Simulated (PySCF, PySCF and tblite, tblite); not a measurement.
# C5H10O2: conformers and averaged spectra, part 2 of 4

PySCF and tblite. Atoms count from 0.

## Step 11: Single-point energy, conformer 1: CAM-B3LYP/def2-TZVP in chloroform

The job: settings as JSON, then the geometry in Å.

```
{"job": {"xc": "CAM-B3LYP", "basis": "def2-TZVP", "solvent": "chloroform", "kind": "sp"}, "charge": 0, "multiplicity": 1}
C     -2.838449    -0.105339    -0.094920
C     -1.456673     0.365134     0.327796
C     -0.389965    -0.022608    -0.677140
O      0.889815     0.483917    -0.310253
C      1.624677    -0.265540     0.524603
C      2.931580     0.404247     0.833762
O      1.265553    -1.329640     0.955044
H     -2.877000    -1.202291    -0.189949
H     -3.601810     0.189463     0.640049
H     -3.132252     0.322593    -1.067059
H     -1.443026     1.460898     0.451212
H     -1.190242    -0.071412     1.303626
H     -0.332160    -1.117825    -0.774667
H     -0.603127     0.413005    -1.664711
H      3.533517    -0.242045     1.482361
H      2.744352     1.368201     1.329790
H      3.472672     0.619415    -0.099242
```

Standard output:

```text
coarse grid: 13808 points
cycle   1  E = -346.8404020769  dE =  9.939e-01  |g| = 9.542e-01  |ddm| = 2.918e+00
cycle   2  E = -346.6981736040  dE =  1.422e-01  |g| = 1.358e+00  |ddm| = 1.431e+00
cycle   3  E = -347.0026548963  dE = -3.045e-01  |g| = 1.414e-01  |ddm| = 9.443e-01
cycle   4  E = -347.0054699857  dE = -2.815e-03  |g| = 7.210e-02  |ddm| = 1.083e-01
cycle   5  E = -347.0062807010  dE = -8.107e-04  |g| = 1.487e-02  |ddm| = 4.484e-02
cycle   6  E = -347.0063245298  dE = -4.383e-05  |g| = 3.840e-03  |ddm| = 1.099e-02
cycle   7  E = -347.0063280815  dE = -3.552e-06  |g| = 7.693e-04  |ddm| = 3.949e-03
final grid: 132176 points
cycle   8  E = -347.0016344532  dE = -5.392e-05  |g| = 4.759e-03  |ddm| = 4.675e-02
cycle   9  E = -347.0016349592  dE = -5.060e-07  |g| = 4.657e-03  |ddm| = 7.034e-03
cycle  10  E = -347.0016394245  dE = -4.465e-06  |g| = 6.875e-04  |ddm| = 2.648e-03
cycle  11  E = -347.0016394869  dE = -6.247e-08  |g| = 2.876e-04  |ddm| = 5.183e-04
cycle  12  E = -347.0016395011  dE = -1.419e-08  |g| = 7.528e-05  |ddm| = 3.135e-04
cycle  13  E = -347.0016395021  dE = -1.023e-09  |g| = 2.692e-05  |ddm| = 5.991e-05
cycle  14  E = -347.0016395023  dE = -1.352e-10  |g| = 6.470e-06  |ddm| = 2.988e-05
converged SCF energy = -347.0016395023
```

Run time: 31 s. Hardware: 1 thread of Arm Neoverse V2, shared host; peak memory 1.2 GiB.

In short: HOMO -9.56 eV, LUMO 1.54 eV; dipole 2.30 D.

## Step 12: Shieldings, conformer 2: WP04/pcSseg-1 in chloroform

The job: settings as JSON, then the geometry in Å.

```
{"job": {"xc": "WP04", "basis": "pcSseg-1", "solvent": "chloroform", "kind": "nmr", "pop": false}, "charge": 0, "multiplicity": 1}
C     -2.137583     0.955294     0.076797
C     -1.669123    -0.489096     0.141475
C     -0.510606    -0.795447    -0.788714
O      0.616458     0.041598    -0.530218
C      1.438526    -0.337035     0.459056
C      2.539909     0.663610     0.657412
O      1.285466    -1.340835     1.103756
H     -2.964606     1.139601     0.778609
H     -1.320127     1.646830     0.330668
H     -2.489986     1.219357    -0.933218
H     -1.369263    -0.755352     1.167848
H     -2.493875    -1.173004    -0.122762
H     -0.205302    -1.848026    -0.692880
H     -0.778988    -0.590101    -1.835734
H      2.936349     1.006370    -0.308220
H      3.332313     0.220414     1.270964
H      2.131500     1.544172     1.178262
```

Standard output:

```text
coarse grid: 13808 points
cycle   1  E = -354.5882584683  dE =  7.759e-01  |g| = 1.299e+00  |ddm| = 3.555e+00
cycle   2  E = -353.9683078170  dE =  6.200e-01  |g| = 2.194e+00  |ddm| = 2.141e+00
cycle   3  E = -354.8572663632  dE = -8.890e-01  |g| = 4.222e-01  |ddm| = 1.606e+00
cycle   4  E = -354.8897757004  dE = -3.251e-02  |g| = 1.507e-01  |ddm| = 3.277e-01
cycle   5  E = -354.8930292264  dE = -3.254e-03  |g| = 5.761e-02  |ddm| = 1.003e-01
cycle   6  E = -354.8936983136  dE = -6.691e-04  |g| = 8.854e-03  |ddm| = 3.848e-02
cycle   7  E = -354.8937136248  dE = -1.531e-05  |g| = 2.690e-03  |ddm| = 6.978e-03
cycle   8  E = -354.8937151397  dE = -1.515e-06  |g| = 5.552e-04  |ddm| = 2.193e-03
final grid: 132176 points
cycle   9  E = -354.9860050379  dE = -6.216e-05  |g| = 1.189e-02  |ddm| = 3.135e-02
cycle  10  E = -354.9859666999  dE =  3.834e-05  |g| = 1.853e-02  |ddm| = 1.789e-02
cycle  11  E = -354.9860338437  dE = -6.714e-05  |g| = 2.197e-03  |ddm| = 1.081e-02
cycle  12  E = -354.9860347387  dE = -8.950e-07  |g| = 3.881e-04  |ddm| = 1.350e-03
cycle  13  E = -354.9860347455  dE = -6.871e-09  |g| = 3.391e-04  |ddm| = 4.037e-04
cycle  14  E = -354.9860347664  dE = -2.091e-08  |g| = 4.488e-05  |ddm| = 2.119e-04
cycle  15  E = -354.9860347668  dE = -4.102e-10  |g| = 1.103e-05  |ddm| = 3.948e-05
converged SCF energy = -354.9860347668

GIAO shielding tensors (ppm)
atom      isotropic    diamagn.    paramagn.     s11        s22        s33       span
  0 C      158.712     248.574     -89.862    146.864    157.632    171.639     24.775
  1 C      146.305     251.178    -104.874    133.279    149.640    155.995     22.716
  2 C      103.425     248.851    -145.426     65.928    104.480    139.866     73.938
  3 O      109.046     408.079    -299.033    -78.897    198.010    208.026    286.922
  4 C       -6.447     253.378    -259.825   -105.997     27.005     59.651    165.649
  5 C      148.364     248.798    -100.434    128.007    139.072    178.013     50.006
  6 O      -92.820     407.607    -500.427   -360.612   -211.519    293.670    654.282
  7 H       30.560      28.166       2.395     26.535     27.989     37.157     10.623
  8 H       30.426      33.536      -3.110     25.698     30.636     34.943      9.245
  9 H       30.724      29.929       0.795     27.313     28.300     36.558      9.245
 10 H       29.789      34.004      -4.215     25.417     30.146     33.805      8.388
 11 H       30.368      29.641       0.728     25.783     28.924     36.398     10.615
 12 H       26.934      32.246      -5.312     23.221     27.136     30.445      7.224
 13 H       28.127      31.748      -3.621     23.722     27.887     32.772      9.051
 14 H       29.331      28.711       0.619     25.629     28.793     33.571      7.942
 15 H       29.720      26.405       3.315     25.940     28.297     34.921      8.981
 16 H       29.172      29.757      -0.585     25.949     28.325     33.243      7.294
```

It took 28 s on 1 thread of Arm Neoverse V2, shared host; peak memory 0.97 GiB.

In short: HOMO -9.17 eV, LUMO -2.05 eV; dipole 2.26 D.

## Step 13: Single-point energy, conformer 2: CAM-B3LYP/def2-TZVP in chloroform

The job, as its differences from that of step 12:

```diff
@@ -1,2 +1,2 @@
-{"job": {"xc": "WP04", "basis": "pcSseg-1", "solvent": "chloroform", "kind": "nmr", "pop": false}, "charge": 0, "multiplicity": 1}
+{"job": {"xc": "CAM-B3LYP", "basis": "def2-TZVP", "solvent": "chloroform", "kind": "sp"}, "charge": 0, "multiplicity": 1}
 C     -2.137583     0.955294     0.076797
```

Standard output:

```text
coarse grid: 13808 points
cycle   1  E = -346.8385444060  dE =  9.925e-01  |g| = 9.572e-01  |ddm| = 2.910e+00
cycle   2  E = -346.6965321095  dE =  1.420e-01  |g| = 1.361e+00  |ddm| = 1.385e+00
cycle   3  E = -347.0021225020  dE = -3.056e-01  |g| = 1.392e-01  |ddm| = 9.067e-01
cycle   4  E = -347.0048130101  dE = -2.691e-03  |g| = 7.336e-02  |ddm| = 1.033e-01
cycle   5  E = -347.0056622762  dE = -8.493e-04  |g| = 1.473e-02  |ddm| = 4.419e-02
cycle   6  E = -347.0057047963  dE = -4.252e-05  |g| = 3.884e-03  |ddm| = 1.090e-02
cycle   7  E = -347.0057083966  dE = -3.600e-06  |g| = 7.627e-04  |ddm| = 3.892e-03
final grid: 132176 points
cycle   8  E = -347.0011627075  dE = -5.671e-05  |g| = 4.859e-03  |ddm| = 4.949e-02
cycle   9  E = -347.0011631974  dE = -4.898e-07  |g| = 4.762e-03  |ddm| = 7.206e-03
cycle  10  E = -347.0011677883  dE = -4.591e-06  |g| = 6.513e-04  |ddm| = 2.637e-03
cycle  11  E = -347.0011678426  dE = -5.429e-08  |g| = 2.859e-04  |ddm| = 5.315e-04
cycle  12  E = -347.0011678573  dE = -1.472e-08  |g| = 5.311e-05  |ddm| = 2.759e-04
cycle  13  E = -347.0011678578  dE = -4.954e-10  |g| = 2.635e-05  |ddm| = 4.880e-05
converged SCF energy = -347.0011678578
```

It took 29 s on 1 thread of Arm Neoverse V2, shared host; peak memory 1.2 GiB.

In short: HOMO -9.53 eV, LUMO 1.52 eV; dipole 2.26 D.

## Step 14: Shieldings, conformer 3: WP04/pcSseg-1 in chloroform

The job: settings as JSON, then the geometry in Å.

```
{"job": {"xc": "WP04", "basis": "pcSseg-1", "solvent": "chloroform", "kind": "nmr", "pop": false}, "charge": 0, "multiplicity": 1}
C     -1.962945     0.901874    -0.163384
C     -1.775980    -0.581660     0.107693
C     -0.492670    -1.140521    -0.469189
O      0.623128    -0.506282     0.152995
C      1.598017    -0.016419    -0.629699
C      2.670426     0.624987     0.201453
O      1.602776    -0.092529    -1.829294
H     -1.967764     1.113856    -1.244492
H     -2.910034     1.270641     0.256901
H     -1.147552     1.487835     0.287053
H     -1.794667    -0.774717     1.193373
H     -2.610886    -1.159216    -0.323298
H     -0.410152    -2.221966    -0.273860
H     -0.428449    -0.980277    -1.555943
H      2.233000     1.385146     0.864595
H      3.421633     1.077047    -0.454821
H      3.141836    -0.132733     0.844671
```

Standard output:

```text
coarse grid: 13808 points
cycle   1  E = -354.5876252865  dE =  7.788e-01  |g| = 1.299e+00  |ddm| = 3.550e+00
cycle   2  E = -353.9646219415  dE =  6.230e-01  |g| = 2.198e+00  |ddm| = 2.167e+00
cycle   3  E = -354.8564901904  dE = -8.919e-01  |g| = 4.225e-01  |ddm| = 1.626e+00
cycle   4  E = -354.8889640427  dE = -3.247e-02  |g| = 1.519e-01  |ddm| = 3.285e-01
cycle   5  E = -354.8922892031  dE = -3.325e-03  |g| = 5.732e-02  |ddm| = 1.008e-01
cycle   6  E = -354.8929536986  dE = -6.645e-04  |g| = 8.714e-03  |ddm| = 3.827e-02
cycle   7  E = -354.8929686384  dE = -1.494e-05  |g| = 2.662e-03  |ddm| = 7.009e-03
cycle   8  E = -354.8929701186  dE = -1.480e-06  |g| = 5.400e-04  |ddm| = 2.160e-03
final grid: 132176 points
cycle   9  E = -354.9860478795  dE = -5.570e-05  |g| = 1.116e-02  |ddm| = 2.614e-02
cycle  10  E = -354.9860116979  dE =  3.618e-05  |g| = 1.779e-02  |ddm| = 1.656e-02
cycle  11  E = -354.9860727655  dE = -6.107e-05  |g| = 2.439e-03  |ddm| = 1.038e-02
cycle  12  E = -354.9860738363  dE = -1.071e-06  |g| = 4.945e-04  |ddm| = 1.516e-03
cycle  13  E = -354.9860738650  dE = -2.867e-08  |g| = 2.891e-04  |ddm| = 4.398e-04
cycle  14  E = -354.9860738804  dE = -1.542e-08  |g| = 4.581e-05  |ddm| = 1.881e-04
cycle  15  E = -354.9860738808  dE = -4.378e-10  |g| = 1.128e-05  |ddm| = 3.978e-05
converged SCF energy = -354.9860738808

GIAO shielding tensors (ppm)
atom      isotropic    diamagn.    paramagn.     s11        s22        s33       span
  0 C      158.807     249.819     -91.012    145.949    158.576    171.896     25.948
  1 C      145.517     249.421    -103.904    136.029    145.162    155.358     19.329
  2 C      106.253     249.177    -142.924     69.751    107.817    141.192     71.441
  3 O      108.375     408.857    -300.481    -71.392    184.588    211.929    283.321
  4 C       -6.076     252.225    -258.301   -106.296     28.315     59.753    166.049
  5 C      148.565     248.866    -100.300    128.069    139.421    178.206     50.136
  6 O      -85.959     406.447    -492.407   -357.437   -193.946    293.504    650.941
  7 H       30.843      31.427      -0.584     27.207     29.050     36.273      9.066
  8 H       30.567      28.245       2.321     26.516     27.879     37.304     10.788
  9 H       30.532      34.294      -3.762     26.093     30.651     34.852      8.759
 10 H       29.886      31.896      -2.009     26.198     28.474     34.987      8.790
 11 H       30.228      28.848       1.380     26.103     28.358     36.222     10.119
 12 H       28.043      30.588      -2.545     23.208     27.613     33.309     10.101
 13 H       26.729      33.451      -6.722     22.589     28.635     28.962      6.374
 14 H       29.248      30.814      -1.566     25.612     29.023     33.110      7.499
 15 H       29.740      26.471       3.269     25.900     28.368     34.953      9.053
 16 H       29.255      27.815       1.439     25.880     28.126     33.758      7.878
```

It took 26 s on 1 thread of Arm Neoverse V2, shared host; peak memory 0.97 GiB.

Key values: HOMO -9.21 eV, LUMO -2.02 eV; dipole 2.47 D.

## Step 15: Single-point energy, conformer 3: CAM-B3LYP/def2-TZVP in chloroform

The job, as its differences from that of step 14:

```diff
@@ -1,2 +1,2 @@
-{"job": {"xc": "WP04", "basis": "pcSseg-1", "solvent": "chloroform", "kind": "nmr", "pop": false}, "charge": 0, "multiplicity": 1}
+{"job": {"xc": "CAM-B3LYP", "basis": "def2-TZVP", "solvent": "chloroform", "kind": "sp"}, "charge": 0, "multiplicity": 1}
 C     -1.962945     0.901874    -0.163384
```

Standard output:

```text
coarse grid: 13808 points
cycle   1  E = -346.8389101671  dE =  9.940e-01  |g| = 9.564e-01  |ddm| = 2.899e+00
cycle   2  E = -346.6969600789  dE =  1.420e-01  |g| = 1.359e+00  |ddm| = 1.607e+00
cycle   3  E = -347.0020947859  dE = -3.051e-01  |g| = 1.391e-01  |ddm| = 1.097e+00
cycle   4  E = -347.0047743139  dE = -2.680e-03  |g| = 7.369e-02  |ddm| = 1.079e-01
cycle   5  E = -347.0056320816  dE = -8.578e-04  |g| = 1.459e-02  |ddm| = 4.588e-02
cycle   6  E = -347.0056741074  dE = -4.203e-05  |g| = 3.823e-03  |ddm| = 1.064e-02
cycle   7  E = -347.0056776172  dE = -3.510e-06  |g| = 7.641e-04  |ddm| = 4.056e-03
final grid: 132176 points
cycle   8  E = -347.0008739618  dE = -5.375e-05  |g| = 4.613e-03  |ddm| = 4.063e-02
cycle   9  E = -347.0008743857  dE = -4.239e-07  |g| = 4.519e-03  |ddm| = 5.799e-03
cycle  10  E = -347.0008784905  dE = -4.105e-06  |g| = 6.481e-04  |ddm| = 2.583e-03
cycle  11  E = -347.0008785438  dE = -5.334e-08  |g| = 2.849e-04  |ddm| = 4.937e-04
cycle  12  E = -347.0008785578  dE = -1.399e-08  |g| = 6.722e-05  |ddm| = 2.776e-04
cycle  13  E = -347.0008785586  dE = -7.789e-10  |g| = 2.553e-05  |ddm| = 4.740e-05
converged SCF energy = -347.0008785586
```

Run time: 29 s. Hardware: 1 thread of Arm Neoverse V2, shared host; peak memory 1.2 GiB.

This run: HOMO -9.57 eV, LUMO 1.55 eV; dipole 2.52 D.

## Step 16: Shieldings, conformer 4: WP04/pcSseg-1 in chloroform

The job: settings as JSON, then the geometry in Å.

```
{"job": {"xc": "WP04", "basis": "pcSseg-1", "solvent": "chloroform", "kind": "nmr", "pop": false}, "charge": 0, "multiplicity": 1}
C     -2.080560    -0.639957    -0.112917
C     -1.717054     0.835420    -0.145508
C     -0.321733     1.111041    -0.669277
O      0.661724     0.524972     0.181986
C      1.350177    -0.533225    -0.275716
C      2.314036    -1.023208     0.765358
O      1.207983    -1.012310    -1.369401
H     -1.982762    -1.100835    -1.107673
H     -1.422515    -1.194729     0.573111
H     -3.114234    -0.787211     0.232727
H     -2.422337     1.388082    -0.789069
H     -1.812646     1.272288     0.862889
H     -0.191576     0.712266    -1.686365
H     -0.115205     2.191956    -0.678652
H      2.897308    -1.858122     0.363490
H      1.761948    -1.346091     1.660101
H      2.980440    -0.204365     1.073730
```

Standard output:

```text
coarse grid: 13808 points
cycle   1  E = -354.5875232485  dE =  7.774e-01  |g| = 1.299e+00  |ddm| = 3.557e+00
cycle   2  E = -353.9599555477  dE =  6.276e-01  |g| = 2.202e+00  |ddm| = 2.169e+00
cycle   3  E = -354.8551454422  dE = -8.952e-01  |g| = 4.302e-01  |ddm| = 1.635e+00
cycle   4  E = -354.8889268703  dE = -3.378e-02  |g| = 1.516e-01  |ddm| = 3.333e-01
cycle   5  E = -354.8922184232  dE = -3.292e-03  |g| = 5.750e-02  |ddm| = 1.003e-01
cycle   6  E = -354.8928871345  dE = -6.687e-04  |g| = 8.985e-03  |ddm| = 3.871e-02
cycle   7  E = -354.8929031451  dE = -1.601e-05  |g| = 2.626e-03  |ddm| = 7.202e-03
cycle   8  E = -354.8929045778  dE = -1.433e-06  |g| = 5.702e-04  |ddm| = 2.145e-03
final grid: 132176 points
cycle   9  E = -354.9855193640  dE = -6.101e-05  |g| = 1.203e-02  |ddm| = 3.197e-02
cycle  10  E = -354.9854787026  dE =  4.066e-05  |g| = 1.900e-02  |ddm| = 1.787e-02
cycle  11  E = -354.9855484126  dE = -6.971e-05  |g| = 2.221e-03  |ddm| = 1.095e-02
cycle  12  E = -354.9855493290  dE = -9.164e-07  |g| = 4.116e-04  |ddm| = 1.373e-03
cycle  13  E = -354.9855493391  dE = -1.010e-08  |g| = 3.395e-04  |ddm| = 4.209e-04
cycle  14  E = -354.9855493602  dE = -2.111e-08  |g| = 4.098e-05  |ddm| = 2.096e-04
cycle  15  E = -354.9855493605  dE = -3.434e-10  |g| = 1.099e-05  |ddm| = 3.680e-05
converged SCF energy = -354.9855493605

GIAO shielding tensors (ppm)
atom      isotropic    diamagn.    paramagn.     s11        s22        s33       span
  0 C      158.783     250.154     -91.371    146.604    158.880    170.864     24.260
  1 C      144.547     249.328    -104.781    134.729    143.556    155.355     20.626
  2 C      106.180     249.283    -143.103     65.927    110.162    142.452     76.525
  3 O      108.182     408.199    -300.016    -70.301    181.016    213.831    284.132
  4 C       -6.538     253.116    -259.654   -107.395     27.583     60.200    167.595
  5 C      148.440     249.001    -100.561    127.884    139.277    178.160     50.276
  6 O      -84.552     407.642    -492.194   -355.922   -192.589    294.854    650.776
  7 H       30.764      31.825      -1.060     27.011     29.292     35.990      8.979
  8 H       30.687      34.489      -3.802     26.414     30.869     34.779      8.365
  9 H       30.588      28.119       2.469     26.469     27.895     37.400     10.931
 10 H       30.232      28.857       1.374     26.074     28.384     36.237     10.163
 11 H       29.949      31.632      -1.683     26.142     28.551     35.155      9.013
 12 H       26.667      33.297      -6.631     23.025     27.811     29.164      6.138
 13 H       28.030      30.574      -2.544     23.044     27.737     33.308     10.264
 14 H       29.738      26.951       2.787     25.890     28.399     34.926      9.036
 15 H       29.231      30.328      -1.097     25.804     28.678     33.211      7.407
 16 H       29.262      27.982       1.280     25.734     28.314     33.737      8.004
```

It took 26 s on 1 thread of Arm Neoverse V2, shared host; peak memory 0.97 GiB.

Key values: HOMO -9.21 eV, LUMO -2.04 eV; dipole 2.39 D.

## Step 17: Single-point energy, conformer 4: CAM-B3LYP/def2-TZVP in chloroform

The job, as its differences from that of step 16:

```diff
@@ -1,2 +1,2 @@
-{"job": {"xc": "WP04", "basis": "pcSseg-1", "solvent": "chloroform", "kind": "nmr", "pop": false}, "charge": 0, "multiplicity": 1}
+{"job": {"xc": "CAM-B3LYP", "basis": "def2-TZVP", "solvent": "chloroform", "kind": "sp"}, "charge": 0, "multiplicity": 1}
 C     -2.080560    -0.639957    -0.112917
```

Standard output:

```text
coarse grid: 13808 points
cycle   1  E = -346.8383441634  dE =  9.931e-01  |g| = 9.564e-01  |ddm| = 2.904e+00
cycle   2  E = -346.6952737109  dE =  1.431e-01  |g| = 1.362e+00  |ddm| = 1.501e+00
cycle   3  E = -347.0015287019  dE = -3.063e-01  |g| = 1.409e-01  |ddm| = 1.013e+00
cycle   4  E = -347.0042967949  dE = -2.768e-03  |g| = 7.360e-02  |ddm| = 1.062e-01
cycle   5  E = -347.0051505712  dE = -8.538e-04  |g| = 1.468e-02  |ddm| = 4.460e-02
cycle   6  E = -347.0051931628  dE = -4.259e-05  |g| = 3.855e-03  |ddm| = 1.080e-02
cycle   7  E = -347.0051967289  dE = -3.566e-06  |g| = 7.652e-04  |ddm| = 4.071e-03
final grid: 132176 points
cycle   8  E = -347.0006918583  dE = -5.557e-05  |g| = 4.862e-03  |ddm| = 4.584e-02
cycle   9  E = -347.0006922207  dE = -3.624e-07  |g| = 4.843e-03  |ddm| = 6.240e-03
cycle  10  E = -347.0006968941  dE = -4.673e-06  |g| = 6.499e-04  |ddm| = 2.653e-03
cycle  11  E = -347.0006969490  dE = -5.492e-08  |g| = 2.715e-04  |ddm| = 4.881e-04
cycle  12  E = -347.0006969628  dE = -1.378e-08  |g| = 4.511e-05  |ddm| = 2.634e-04
cycle  13  E = -347.0006969632  dE = -3.790e-10  |g| = 2.368e-05  |ddm| = 4.280e-05
converged SCF energy = -347.0006969632
```

Wall time 29 s (1 thread of Arm Neoverse V2, shared host); peak memory 1.2 GiB.

In short: HOMO -9.57 eV, LUMO 1.54 eV; dipole 2.44 D.

(Part 2 of 4 ends here.)
